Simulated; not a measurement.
# CdTe: the cost of one run

Method: DFT PBE+D3(BJ), scalar-relativistic, plane waves, PAW.

10 further runs of the same task are left out: 10 set aside as unsound or not needed. Runs told in other sessions of the task aren't counted.

### 1 The starting structure

The structure is triclinic, space group P1 (No. 1). Conventional cell: a = 4.680 Å, b = 4.680 Å, c = 18.560 Å, α = 90.00°, β = 90.00°, γ = 120.00°. Around Cd (site symmetry 1) lie 3 Te at 2.78 Å. Te (site symmetry 1) is surrounded by 3 Cd at 2.78 Å. Cd (site symmetry 1) has 3 Te at 2.73 Å in its first shell of neighbours. Te (site symmetry 1) is surrounded by 3 Cd at 2.73 Å.

Coordinates:

```cif
data_structure
_symmetry_space_group_name_H-M 'P1'
_symmetry_Int_Tables_number 1
_cell_length_a 4.6795
_cell_length_b 4.6795
_cell_length_c 18.5599
_cell_angle_alpha 90.000
_cell_angle_beta 90.000
_cell_angle_gamma 120.000
_cell_volume 351.98
loop_
_atom_site_label
_atom_site_type_symbol
_atom_site_symmetry_multiplicity
_atom_site_Wyckoff_symbol
_atom_site_fract_x
_atom_site_fract_y
_atom_site_fract_z
_atom_site_occupancy
Cd1 Cd 1 a 0.33333 0.66667 0.27859 1
Te1 Te 1 a 0.66667 0.33333 0.24246 1
Cd2 Cd 1 a 0.00000 0.22222 0.46893 1
Te2 Te 1 a 0.33333 0.88889 0.44622 1
```

This is the geometry of the first run shown, built on a cell relaxed beforehand with the same method.

### 2 The scan

Atoms count from 1 in the order of the input.

The upper layer of a bilayer is slid over the lower one; relaxed at each slide: the heights of all atoms; the origin of the map has Te4 above Cd1.

- slide of the upper layer along the first cell vector, from Te4 above Cd1: 9 values from 0.000 to 0.889, periodic
- slide of the upper layer along the second cell vector, from Te4 above Cd1: 9 values from 0.000 to 0.889, periodic

Relaxed at each point: the heights of all atoms. Points are written as (first, second).

The two vectors of the plane (Å): (4.679, 0.000, 0.000); (-2.340, 4.053, 0.000).

### 3 Point (0/9, 2/9) of the map's two axes

File input.yaml:

```yaml
crystal:
  lattice:
    - [4.6795460501, 0.0, 0.0]
    - [-2.339773025, 4.0526057576, 0.0]
    - [0.0, 0.0, 18.5599064158]
  atoms:
    - { symbol: Cd, position: [0.3333333333, 0.6666666667, 0.2785932393] }
    - { symbol: Te, position: [0.6666666667, 0.3333333333, 0.2424581191] }
    - { symbol: Cd, position: [0.0, 1.2222222222, 0.4689278929] }
    - { symbol: Te, position: [0.3333333333, 0.8888888889, 0.4462217057] }
basis:
  ecutwfc: 420
kpoints:
  mp_grid: { grid: [6, 6, 1] }
hamiltonian:
  xc: pbe
  pseudopotentials: { kind: paw, paw: { folder: soft_1 } }
  dispersion: d3bj
scf:
  occupations: { method: gaussian, width: 0.05 }
output:
  forces: true
  eigenvalues: true
relax:
  adjacent_minimum: "off"
  f_tol: 0.003
  max_steps: 20
  constraints: [{ site: 1 }, { sites: [0, 2, 3], fix: xy }]
efield:
  axis: 3
  dipole_correction: true
  ramp_width: 0.04
```

Launch:

```console
dft run input.yaml --threads 1 --pin off --max-ram 3072MiB --backend cpu --events-out ev --progress --plain --runs-dir out
```

Q: Estimate wall time and peak memory on 1 thread of Arm Neoverse V1, shared host.

About 2 min, with a peak of 0.58 GiB.
